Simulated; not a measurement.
# TiSb: a trial structure relaxed

Aim: relax a trial structure of TiSb and see where it ends.

Computed with an electronic-structure code (DFT PBE, scalar-relativistic, plane waves, PAW, unless a step's input says otherwise).

## 1. The system as given

It takes space group P3m1 (No. 156, trigonal). The conventional cell has a = 4.557 Å, b = 4.557 Å, c = 16.000 Å, α = 90.00°, β = 90.00°, γ = 120.00°. Ti (site symmetry 3m) has 3 Sb at 3.15 Å as nearest neighbours. Sb (site symmetry 3m) is surrounded by 3 Ti at 3.15 Å.

Coordinates:

```xyz
2
Lattice="4.5566 0.0000 0.0000 -2.2783 3.9461 0.0000 0.0000 0.0000 16.0000" Properties=species:S:1:pos:R:3 pbc="T T F"
Ti    2.2783    1.3154    8.8696
Sb    0.0000    2.6308    7.1304
```

A structure generator made this guess: Janus sheet modelled on a layer of As. Its size is a rough estimate.

Only a and b are periodic; c spans vacuum, so the box's volume, pressure and space group aren't properties of the sheet.

## 2. The guess as it stands, on a coarse mesh

input.yaml

```yaml
crystal:
  lattice:
    - [4.55661334, 0.0, 0.0]
    - [-2.27830606, 3.94614334, 0.0]
    - [0.0, 0.0, 16.0]
  atoms:
    - { symbol: Ti, position: [0.66666667, 0.33333333, 0.55434739] }
    - { symbol: Sb, position: [0.33333333, 0.66666667, 0.44565261] }
  periodic: [true, true, false]
basis:
  ecutwfc: 420
kpoints:
  mp_grid: { grid: [6, 6, 1] }
hamiltonian:
  xc: pbe
scf:
  occupations: { method: gaussian, width: 0.1 }
  lower_state_search: "off"
output:
  forces: true
  stress: true
  eigenvalues: true
```

Started as:

```bash
dft run input.yaml --threads 1 --pin off --max-ram 2048MiB --backend cpu --events-out ev --progress --plain --runs-dir out
```

Standard output, shortened:

```text
Warning: crystal.periodic: the lattice vector that does not repeat stood 0.000° off the slab's normal, 16.000 Å along it as the deck builds it. The run solves the slab on a vector along the normal, 27.278 Å long, with every atom where it was (on the deck's vector they left 14.26 Å outside [...]
Warning: the atoms were moved onto the symmetric positions of the space group found under crystal.symmetry.tolerance 1.0e-5 (fractional; no operation is sought that the atoms, as they stand in a round, miss by more than twice it, and no atom is moved by as much as it), and the run uses [...]
Warning: RAYON_NUM_THREADS=1 ignored (pool sized by the plan → 1); use --threads N
[...]
Pseudopotentials: kind: paw
Pseudopotential: Ti, paw, valence charge 12, recommended cutoff 420 eV (normal), Ti.paw
Pseudopotential: Sb, paw, valence charge 15, recommended cutoff 420 eV (normal), Sb.paw
Functional definition: PBE
[...]
Crystal: 2 atoms, lattice volume = 490.491 Å³
Basis set: ecut = 420 eV, 9637 PW (Γ), exchange–correlation on 64×64×384 points (8 copies of the dense FFT grid, shifted against one another)
Bands: 18, of which v1, the nominal top of the filled ones, is band 14 counted from 1 (13 counted from 0)
Symmetry: 6 space group operations
Space group: P3m1 (ITA 156), of the structure as read, at distance tolerance 7.9e-5 Å
k-points: 7 of 36 (time reversal used)
[...]
SCF iter   1: F=—  HF=-8980.835085 eV  |F-HF|=—  |Δ(HF+E_count)|=         —  Δρ=1.00e-3  dr2=5.92e-3  ethr=1.77e-3  ⟨swp⟩=8.9  Hψ=806  notcnv=0
[...]
SCF iter   9: F=-8980.842698 eV  HF=-8980.842698 eV  |F-HF|=1.38e-7  |Δ(HF+E_count)|=   1.57e-7  Δρ=3.17e-6  dr2=9.87e-8  ethr=3.70e-10  ⟨swp⟩=6.9  Hψ=679  notcnv=0
[...]
SCF converged after 9 iterations
Free energy (F): -8980.842698 eV
[...]
E sigma→0 (E₀):  -8980.814549 eV
Entropy (-TS):   -0.056298 eV (-28.149 meV/atom)
Fermi energy:    -3.891168 eV
[...]
--- Forces (eV/Å), atoms counted from 1 ---
  atom   1  Ti     0.00000000     0.00000000    -2.41610332
  atom   2  Sb     0.00000000    -0.00000000     2.41604458
[...]
--- 2D stress c σ (N/m, compression-positive) ---
       -4.905409       0.000000       0.000000
        0.000000      -4.905409       0.000000
        0.000000       0.000000       0.000000
  P = ½ c Tr σ = -4.9054 N/m
--- Band table (eV; the first three rows and the last of 7) ---
  k-point 0: bands = ["-61.8667", "-38.1732", "-38.0790", "-38.0790", "-32.2042", "-32.2042", "-32.1982", "-32.1982", "-32.1948", "-12.4023", "-6.1043", "-4.5022", "-4.5022", "-4.0025", "-3.6264", "-3.6264", "-2.8546", "-1.9249"]
[...]
```

Wall time 8.7 s (1 thread of Intel Xeon Platinum 8259CL at 2.50GHz (Skylake/Cascade Lake), shared host); peak memory 0.59 GiB.

Read-out: largest force 2.42 eV/Å, gap on this mesh none (metal). A cheap, loose relaxation comes first.

## 3. Rough relaxation on the coarse mesh

Edit input.yaml of step 2 so:

```diff
@@ -22 +22,6 @@
   eigenvalues: true
+relax:
+  adjacent_minimum: "off"
+  f_tol: 0.04
+  max_steps: 70
+  cell: { stress_2d_tol: 0.16 }
```

Started as:

```bash
dft run input.yaml --threads 1 --pin off --max-ram 2048MiB --backend cpu --events-out ev --progress --plain --runs-dir out
```

Standard output:

```text
Warning: crystal.periodic: the lattice vector that does not repeat stood 0.000° off the slab's normal, 16.000 Å along it as the deck builds it. The run solves the slab on a vector along the normal, 27.278 Å long, with every atom where it was (on the deck's vector they left 14.26 Å outside them, and the widest stretch free of ions among them is 1.74 Å). A fractional position that the run reports is one of the run's cell, which starts as this one, and not of the deck's: it goes into a deck with that cell's vectors. The slab on that cell runs as it stands in a deck that lists each atom with its symbol and moment, types crystal.periodic and leaves out crystal.checkpoint, crystal.saddle_side, crystal.structure_sha256, crystal.space_group, crystal.setting, crystal.reduce_to_primitive, crystal.supercell, crystal.defects and each atom's wyckoff. Where those keys changed the vectors of the plane, lay the indices of each lattice_plane and lattice_line anew on these rows. Along the normal they count this vector already. An outside_sphere can name other atoms there (type this run's as sites). In the order of the run's atom list the slab is: crystal.lattice: [[4.55661334, 0.0, 0.0], [-2.27830606, 3.94614334, 0.0], [0.0, -0.0, 27.27823296]]; position: [0.6666666700000001, 0.33333333000000004, 0.32515149544349364]; position: [0.33333333000000004, 0.6666666700000001, 0.2613967616764572];
Warning: the atoms were moved onto the symmetric positions of the space group found under crystal.symmetry.tolerance 1.0e-5 (fractional; no operation is sought that the atoms, as they stand in a round, miss by more than twice it, and no atom is moved by as much as it), and the run uses the moved positions. Before a round's move an operation carried an atom to 4.56e-8 Å from where it should land, the largest such distance. Atom 0 (counting from 0) moved farthest, by 2.63e-8 Å; the longest move in fractions of the cell, of whichever atom, is 4.7e-4 of the tolerance, in 1 round. To run the atoms as typed, lower crystal.symmetry.tolerance until the operations that they miss are no longer found, or set crystal.symmetry.detect: false (a key that needs symmetry detection or time reversal refuses this as the deck is read). The cell that the run holds for the slab and the positions used, fractions of it, in the order of the run's atom list, to be typed as slab_cell_height_set says: crystal.lattice: [[4.55661358960987, -3.521836643897225e-7, 0.0], [-2.2783064898049346, 3.9461432999233796, 0.0], [0.0, 0.0, 27.27823296]]; position: [0.6666666666666667, 0.3333333333333334, 0.32515149544349364]; position: [0.3333333333333334, 0.6666666666666667, 0.2613967616764572]; The lattice was moved too: crystal.lattice misses the space group found at crystal.symmetry.tolerance 1.0e-5 in a digit that the deck types, which is why this is a warning: making the lattice exact moves one of its numbers by a whole unit of that number's last typed decimal, or more. The operation that it misses by the most changes a squared length by the fraction 3.44e-7. The run uses the lattice that is a stretch of the typed one, with no rotation, onto the one that keeps every operation to a double's rounding (on a very oblique basis the stretch itself rounds by more); the deck's lattice vector that moved farthest moved by 4.32e-7 Å. To run the lattice as typed, set crystal.symmetry.tolerance under 3.51e-8, the least fraction by which an operation that the lattice misses changes a squared length (the same key also sets how far an atom may lie from its image, so lowering it can lose operations that the atoms keep only within it), or set crystal.symmetry.detect: false, as for the atoms. crystal.lattice made exact, in Å and degrees: [[4.55661358960987, -3.521836643897225e-7, 0.0], [-2.2783064898049346, 3.9461432999233796, 0.0], [0.0, 0.0, 27.27823296]]. It is of the cell that the run set for the slab: pasted over the deck's crystal.lattice together with the atoms' positions on it (this notice's atoms.positions_frac where the atoms moved, else slab_cell_height_set's deck.positions_frac) it runs the same cell (given as lengths and angles, that cell in the form's own orientation, a rigid turn of the misfit's size from the one run here, for which a checkpoint.post_process_only pass over this run's state can be refused: where this run relaxes nothing, give such a pass this deck's own crystal.lattice, as typed; behind a relaxation, as crystal.lattice, the state's own cell, identity.cell in its checkpoint.json), and a matrix so pasted ends this notice, except on a very skew basis of the lattice, where the rounding of the pasted numbers themselves can read as a misfit: the cell is then moved again, and that move is told again. The lattice as run is in this notice's lattice.as_run_ang field (Run.prep()["deck_notices"] in Python, the deck_notice line of an events file, deck_notices of dft run --dry-run=json, or deck_notices in record.json in the deck's checkpoint.write directory).
Warning: RAYON_NUM_THREADS=1 ignored (pool sized by the plan → 1); use --threads N
crystal.periodic: the lattice vector that does not repeat stood 0.000° off the slab's normal, 16.000 Å along it as the deck builds it. The run solves the slab on a vector along the normal, 27.278 Å long, with every atom where it was (on the deck's vector they left 14.26 Å outside them, and the widest stretch free of ions among them is 1.74 Å). A fractional position that the run reports is one of the run's cell, which starts as this one, and not of the deck's: it goes into a deck with that cell's vectors. The slab on that cell runs as it stands in a deck that lists each atom with its symbol and moment, types crystal.periodic and leaves out crystal.checkpoint, crystal.saddle_side, crystal.structure_sha256, crystal.space_group, crystal.setting, crystal.reduce_to_primitive, crystal.supercell, crystal.defects and each atom's wyckoff. Where those keys changed the vectors of the plane, lay the indices of each lattice_plane and lattice_line anew on these rows. Along the normal they count this vector already. An outside_sphere can name other atoms there (type this run's as sites). In the order of the run's atom list the slab is: crystal.lattice: [[4.55661334, 0.0, 0.0], [-2.27830606, 3.94614334, 0.0], [0.0, -0.0, 27.27823296]]; position: [0.6666666700000001, 0.33333333000000004, 0.32515149544349364]; position: [0.33333333000000004, 0.6666666700000001, 0.2613967616764572];
Engine: dft, x86_64-unknown-linux-gnu
[... 4 set-up lines as earlier in the session ...]
  parameter kappa = 0.804
  parameter beta = 0.06672455060314922
  exchange = pbe_x(kappa = kappa, mu = beta*pi^2/3)
  correlation = pbe_c(beta = beta)
Crystal: 2 atoms, lattice volume = 490.491 Å³
Basis set: ecut = 420 eV, 9637 PW (Γ), exchange–correlation on 64×64×384 points (8 copies of the dense FFT grid, shifted against one another)
Bands: 18, of which v1, the nominal top of the filled ones, is band 14 counted from 1 (13 counted from 0)
[... 2 set-up lines as earlier in the session ...]
k-points: 7 of 36 (time reversal used)
Non-local potential: Ti, projectors of the file, l = 0: 3, l = 1: 2, l = 2: 3, l = 3: 1
Non-local potential: Sb, projectors of the file, l = 0: 2, l = 1: 2, l = 2: 2, l = 3: 2
PAW form: soft (Blöchl's): semilocal exchange-correlation on the pseudo side does not see the compensation charge
PAW one-centre angular grid: Ti, 590 points (default); XC on 64 Gauss nodes
PAW one-centre angular grid: Sb, 590 points (default); XC on 64 Gauss nodes
Initial density: superposition of atomic densities (neutral atoms: chi_scale 0, normalization atom), corrected by the library's trained network
Initial wavefunctions: pseudopotential atomic-orbital guess
Functional: x = pbe(κ = 0.804, μ = 0.2195149727645171), c = pbe(β = 0.06672455060314922)
SCF iter   1: F=—  HF=-8980.835085 eV  |F-HF|=—  |Δ(HF+E_count)|=         —  Δρ=1.00e-3  dr2=5.92e-3  ethr=1.77e-3  ⟨swp⟩=8.9  Hψ=806  notcnv=0
preconditioner: auto → LDOS  [metal: Δε(μ)=0.045 eV  Ē_g=3.419 eV  σ=0.100 eV  W_gap=0.24  n_scr=44 (ndim 8)  ℏωp=5.0 eV  f_vac=0.763  D(μ)=11.26/eV (n_scr^D=82)  β→1.0]
SCF iter   2: F=—  HF=-8980.843624 eV  |F-HF|=—  |Δ(HF+E_count)|=   8.54e-3  Δρ=1.19e-3  dr2=1.41e-2  ethr=2.19e-5  ⟨swp⟩=3.4  Hψ=342  notcnv=0
SCF iter   3: F=—  HF=-8980.842627 eV  |F-HF|=—  |Δ(HF+E_count)|=   9.97e-4  Δρ=2.88e-4  dr2=1.26e-3  ethr=2.19e-5  ⟨swp⟩=3.0  Hψ=210  notcnv=0
SCF iter   4: F=—  HF=-8980.842628 eV  |F-HF|=—  |Δ(HF+E_count)|=   1.02e-6  Δρ=2.31e-4  dr2=1.10e-3  ethr=4.68e-6  ⟨swp⟩=2.6  Hψ=192  notcnv=0
SCF iter   5: F=—  HF=-8980.842613 eV  |F-HF|=—  |Δ(HF+E_count)|=   1.45e-5  Δρ=1.31e-4  dr2=1.20e-4  ethr=4.09e-6  ⟨swp⟩=1.4  Hψ=129  notcnv=0
SCF iter   6: F=—  HF=-8980.842608 eV  |F-HF|=—  |Δ(HF+E_count)|=   5.23e-6  Δρ=3.54e-5  dr2=9.44e-6  ethr=4.43e-7  ⟨swp⟩=2.0  Hψ=165  notcnv=0
SCF iter   7: F=—  HF=-8980.842697 eV  |F-HF|=—  |Δ(HF+E_count)|=   8.94e-5  Δρ=1.52e-5  dr2=2.46e-6  ethr=3.50e-8  ⟨swp⟩=2.1  Hψ=163  notcnv=0
SCF iter   8: F=—  HF=-8980.842698 eV  |F-HF|=—  |Δ(HF+E_count)|=   2.71e-7  Δρ=7.10e-6  dr2=5.23e-7  ethr=9.12e-9  ⟨swp⟩=3.0  Hψ=223  notcnv=0
SCF iter   9: F=-8980.842698 eV  HF=-8980.842698 eV  |F-HF|=1.38e-7  |Δ(HF+E_count)|=   1.57e-7  Δρ=3.16e-6  dr2=9.87e-8  ethr=3.70e-10  ⟨swp⟩=6.9  Hψ=679  notcnv=0
SCF 1 converged in 9 iterations: F = -8980.842698 eV  dr2 = 9.87e-8
relax step   1: F+E_penalty+E_count = -8980.84269793 eV  Δ(F+E_penalty+E_count) = +0.000e0 eV  max|allowed force component| = 2.416e0 eV/Å  Δτ_max = 0.0000 Å  P = -4.905 N/m  Ω = 490.491 Å³  fix = [c, alpha, beta]  reactions: c -0.000 N/m  (9 SCF iters, dr2 threshold 1.00e-7 eV, accepted)
[... from here on, the SCF cycles and remarks between the steps are left out ...]
relax step   2: F+E_penalty+E_count = -8981.71315429 eV  Δ(F+E_penalty+E_count) = -8.705e-1 eV  max|allowed force component| = 1.578e0 eV/Å  Δτ_max = 0.1937 Å  P = -4.335 N/m  Ω = 482.626 Å³  energy of the carried Pulay correction = +1.070e-4 eV  fix = [c, alpha, beta]  reactions: c -0.000 N/m  (10 SCF iters, dr2 threshold 2.00e-7 eV, accepted)
relax step   3: F+E_penalty+E_count = -8982.21480502 eV  Δ(F+E_penalty+E_count) = -5.017e-1 eV  max|allowed force component| = 3.871e-1 eV/Å  Δτ_max = 0.1926 Å  P = -2.197 N/m  Ω = 467.803 Å³  energy of the carried Pulay correction = +3.134e-4 eV  fix = [c, alpha, beta]  reactions: c -0.000 N/m  (10 SCF iters, dr2 threshold 2.00e-7 eV, accepted)
relax step   4: F+E_penalty+E_count = -8982.29102964 eV  Δ(F+E_penalty+E_count) = -7.622e-2 eV  max|allowed force component| = 2.618e-1 eV/Å  Δτ_max = 0.0445 Å  P = -0.313 N/m  Ω = 444.899 Å³  energy of the carried Pulay correction = +6.452e-4 eV  fix = [c, alpha, beta]  reactions: c -0.000 N/m  (8 SCF iters, dr2 threshold 2.00e-7 eV, accepted)
relax step   5: F+E_penalty+E_count = -8982.32072701 eV  Δ(F+E_penalty+E_count) = -2.970e-2 eV  max|allowed force component| = 2.539e-1 eV/Å  Δτ_max = 0.0401 Å  P = -0.445 N/m  Ω = 434.829 Å³  energy of the carried Pulay correction = +7.963e-4 eV  fix = [c, alpha, beta]  reactions: c -0.000 N/m  (9 SCF iters, dr2 threshold 2.00e-7 eV, accepted)
relax step   6: F+E_penalty+E_count = -8982.40283512 eV  Δ(F+E_penalty+E_count) = -8.211e-2 eV  max|allowed force component| = 5.169e-1 eV/Å  Δτ_max = 0.1944 Å  P = -2.041 N/m  Ω = 396.362 Å³  energy of the carried Pulay correction = +1.405e-3 eV  fix = [c, alpha, beta]  reactions: c -0.000 N/m  (10 SCF iters, dr2 threshold 2.00e-7 eV, accepted)
relax step   7: F+E_penalty+E_count = -8982.47713128 eV  Δ(F+E_penalty+E_count) = -7.430e-2 eV  max|allowed force component| = 4.998e-1 eV/Å  Δτ_max = 0.0767 Å  P = -1.277 N/m  Ω = 357.489 Å³  energy of the carried Pulay correction = +2.077e-3 eV  fix = [c, alpha, beta]  reactions: c -0.000 N/m  (9 SCF iters, dr2 threshold 2.00e-7 eV, accepted)
relax step   8: F+E_penalty+E_count = -8982.49940980 eV  Δ(F+E_penalty+E_count) = -2.228e-2 eV  max|allowed force component| = 7.515e-2 eV/Å  Δτ_max = 0.0301 Å  P = -0.457 N/m  Ω = 355.130 Å³  energy of the carried Pulay correction = +2.120e-3 eV  fix = [c, alpha, beta]  reactions: c -0.000 N/m  (8 SCF iters, dr2 threshold 2.00e-7 eV, accepted)
relax step   9: F+E_penalty+E_count = -8982.50357710 eV  Δ(F+E_penalty+E_count) = -4.167e-3 eV  max|allowed force component| = 6.556e-3 eV/Å  Δτ_max = 0.0241 Å  P = +0.140 N/m  Ω = 340.710 Å³  energy of the carried Pulay correction = +2.386e-3 eV  fix = [c, alpha, beta]  reactions: c +0.000 N/m  (8 SCF iters, dr2 threshold 2.00e-7 eV, accepted)
relax step  10: F+E_penalty+E_count = -8982.50139872 eV  Δ(F+E_penalty+E_count) = +2.178e-3 eV  max|allowed force component| = 7.306e-3 eV/Å  Δτ_max = 0.0000 Å  P = +0.137 N/m  Ω = 340.710 Å³  fix = [c, alpha, beta]  reactions: c +0.000 N/m  stress off target by 1.37e-1 N/m on what of the cell is left free  SCF on the basis re-selected at this cell (its energy is not comparable with the rows above)  (8 SCF iters)
basis re-selected at this cell: Δ(F+E_penalty+E_count) = +2.178e-3 eV, ΔP = -0.003 N/m vs the last step (what re-selecting the basis moved, of the pressure what is left beyond the Pulay correction that the steps carried, after the strain that the cell walked since its last selection, with what the two solves' SCF thresholds leave and, on support functions, any second-order correction that the steps lacked; it is no measure of the basis error at this ecutwfc). The dense FFT grid was sized anew with the basis: this SCF ran on 27×27×192 points, the steps before it on 32×32×192, so part of this shift can come from that change (see relax.cell in the input reference). This SCF's stress stands 1.37e-1 N/m from its target on what of the cell is left free (relax.cell.stress_2d_tol is 1.60e-1 N/m) and its largest allowed force component is 7.31e-3 eV/Å (relax.f_tol is 4.00e-2 eV/Å): within both
SCF converged after 8 iterations
Free energy (F): -8982.501399 eV
Harris-Foulkes:  -8982.501399 eV  (|F-HF|=4.22e-10)
Internal energy: -8982.463966 eV  (E = F + TS)
E sigma→0 (E₀):  -8982.482682 eV
Entropy (-TS):   -0.037433 eV (-18.716 meV/atom)
Fermi energy:    -3.852234 eV
--- Per-component energies (eV) ---
  E_band       = -731.686653
  E_kinetic    = 477.862576
  E_local      = -33275.084430  (includes V_loc(G=0)·N_el)
  E_nonlocal   = 373.510756
  E_hartree    = 16287.603295
  E_xc         = -233.686010
  E_vxc        = -215.164153  (∫ρ·V_xc dr)
  E_paw        = -5624.635640  (= ΣΔE_a)
  E_vpaw       = -668.018815  (= ΣTr[D̂ρ^β])
  E_aug_tail   = 0.000120  (compensation charges beyond the density's cutoff)
  E_ewald      = 13011.965366
  E_smearing   = -0.037433  (= −TS)
  E_closure    = 0.000000  (closes the sum)
  Σ components = -8982.501399   (vs F -8982.501399, Δ=0.00e0)
--- Forces (eV/Å), atoms counted from 1 ---
  atom   1  Ti     0.00000000     0.00000000     0.00730496
  atom   2  Sb    -0.00000000     0.00000000    -0.00730718
  max |Σ_I F_I| component: 2.23e-6 eV/Å
--- 2D stress c σ (N/m, compression-positive) ---
        0.136779      -0.000000       0.000000
       -0.000000       0.136779       0.000000
        0.000000       0.000000       0.000000
  P = ½ c Tr σ = 0.1368 N/m
--- Band table (eV; the first three rows and the last of 7) ---
  k-point 0: bands = ["-61.1646", "-37.5824", "-37.3779", "-37.3779", "-32.0984", "-32.0984", "-32.0897", "-32.0738", "-32.0738", "-13.7215", "-7.1068", "-4.5010", "-4.5010", "-3.9656", "-3.1797", "-3.1797", "-2.5716", "-0.7154"]
  k-point 1: bands = ["-61.1640", "-37.5820", "-37.3856", "-37.3801", "-32.0997", "-32.0975", "-32.0873", "-32.0737", "-32.0699", "-13.4340", "-6.7453", "-5.2551", "-4.4949", "-3.8236", "-3.1853", "-3.1620", "-2.4952", "-0.7926"]
  k-point 2: bands = ["-61.1628", "-37.5814", "-37.4010", "-37.3844", "-32.1014", "-32.0957", "-32.0854", "-32.0712", "-32.0620", "-12.7134", "-6.7153", "-5.8150", "-4.6114", "-3.9409", "-3.2727", "-2.8616", "-2.6350", "-0.8492"]
  k-point 6: bands = ["-61.1619", "-37.5809", "-37.4014", "-37.3987", "-32.0994", "-32.0977", "-32.0784", "-32.0664", "-32.0645", "-11.9930", "-6.7772", "-6.3495", "-5.0141", "-3.9055", "-3.4446", "-2.9205", "-2.1273", "-1.3360"]
--- Relaxed structure (9 steps of the walk, 9 accepted, 1 SCFs on fresh bases) ---
  F+E_penalty+E_count = -8982.50139872 eV   max|allowed force component| = 7.306e-3 eV/Å   (the final SCF, on the basis selected at the relaxed cell)
  cell:  # Å, volume = 340.7099 Å³
    - [3.7976847666777243, -2.935255558975288e-7, -8.563647013294713e-81]
    - [-1.8988421291382738, 3.2888916302708653, 1.4820854081130963e-81]
    - [-5.1266397827661175e-80, -1.935355359549138e-80, 27.27823296]
  atoms:
    - { symbol: Ti, position: [0.6666666666666669, 0.3333333333333335, 0.32055108629315526] }
    - { symbol: Sb, position: [0.3333333333333335, 0.6666666666666669, 0.2659971708267955] }
```

Wall time 1.8 min (1 thread of Intel Xeon Platinum 8259CL at 2.50GHz (Skylake/Cascade Lake), shared host); peak memory 0.62 GiB.

The steps of the relaxation:

| step | energy from step 1 (eV/cell) | largest force component (eV/Å) | area (Å²) |
| --- | --- | --- | --- |
| 1 | 0.0000 | 2.4161 | 17.981 |
| 2 | -0.8705 | 1.5781 | 17.693 |
| 3 | -1.3721 | 0.3871 | 17.149 |
| 4 | -1.4483 | 0.2618 | 16.310 |
| 5 | -1.4780 | 0.2539 | 15.941 |
| 6 | -1.5601 | 0.5169 | 14.530 |
| 7 | -1.6344 | 0.4998 | 13.105 |
| 8 | -1.6567 | 0.0751 | 13.019 |
| 9 | -1.6609 | 0.0066 | 12.490 |
| 10 | -1.6587 | 0.0073 | 12.490 |

Step 1 is the start. The plane-wave basis is chosen anew at step 10, where the geometry repeats and the energy can jump. The program itself set the box along c to 27.3 Å, to cut off the images.

|  | before | after |
| --- | --- | --- |
| a (Å) | 4.557 | 3.798 |
| b (Å) | 4.557 | 3.798 |
| γ (°) | 120.0 | 120.0 |
| area (Å²/atom) | 8.99 | 6.25 |
| thickness between outermost nuclei (Å) | 1.74 | 1.49 |
| shortest distance (Å) | 3.154 | 2.650 |
| layer group | p3m1 (No. 69) | p3m1 (No. 69) |

(Part 1 of 2 ends here.)
